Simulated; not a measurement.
# Mn3Co: the cost of one run

Program: an electronic-structure code. Level of theory: DFT PBE, scalar-relativistic, plane waves, PAW. These are calculated values, not measurements.

### 1 Starting point

The structure is hexagonal, space group P6_3/mmc (No. 194). The conventional cell has a = 4.974 Å, b = 4.974 Å, c = 3.953 Å, α = 90.00°, β = 90.00°, γ = 120.00°. Mn (site symmetry mm2) is surrounded by 8 Mn at 2.42 to 2.55 Å and 4 Co at 2.47 to 2.49 Å. Around Co (site symmetry -6m2) lie 12 Mn at 2.47 to 2.49 Å.

Coordinates:

```xyz
8
Lattice="4.9743 0.0000 0.0000 -2.4871 4.3078 0.0000 0.0000 0.0000 3.9533" Properties=species:S:1:pos:R:3 pbc="T T T"
Mn    1.2117    0.6996    2.9650
Mn    3.7626    0.6996    2.9650
Mn    2.4871    2.9087    2.9650
Mn    1.2755    3.6083    0.9883
Mn   -1.2755    3.6083    0.9883
Mn    0.0000    1.3991    0.9883
Co    2.4871    1.4359    0.9883
Co    0.0000    2.8719    2.9650
```

The start is a polymorph listed in a database, not an invented cell.

### 2 Probe: one point on a coarse mesh

Contents of input.yaml:

```yaml
crystal:
  lattice:
    - [4.97426789, 0.0, 0.0]
    - [-2.48713394, 4.30784236, 0.0]
    - [0.0, 0.0, 3.95330811]
  atoms:
    - { symbol: Mn, position: [0.324783, 0.1623915, 0.75], spin: 4.0 }
    - { symbol: Mn, position: [0.8376085, 0.1623915, 0.75], spin: 4.0 }
    - { symbol: Mn, position: [0.8376085, 0.675217, 0.75], spin: 4.0 }
    - { symbol: Mn, position: [0.675217, 0.8376085, 0.25], spin: 4.0 }
    - { symbol: Mn, position: [0.1623915, 0.8376085, 0.25], spin: 4.0 }
    - { symbol: Mn, position: [0.1623915, 0.324783, 0.25], spin: 4.0 }
    - { symbol: Co, position: [0.66666667, 0.33333333, 0.25], spin: 3.0 }
    - { symbol: Co, position: [0.33333333, 0.66666667, 0.75], spin: 3.0 }
basis:
  ecutwfc: 420
kpoints:
  mp_grid: { grid: [6, 6, 4] }
hamiltonian:
  xc: pbe
scf:
  occupations: { method: gaussian, width: 0.1 }
  lower_state_search: "off"
output:
  forces: true
  stress: true
  eigenvalues: true
  populations: true
magnetization:
  spin_polarized: true
```

Started as:

```
dft run input.yaml --threads 1 --pin off --max-ram 2560MiB --backend cpu --events-out ev --progress --plain --runs-dir out
```

**Question.** How long does this run take on 1 thread of Intel Xeon Platinum 8488C (Sapphire Rapids), shared host, and how much memory does it need?

About 33 s, with a peak of 0.61 GiB.
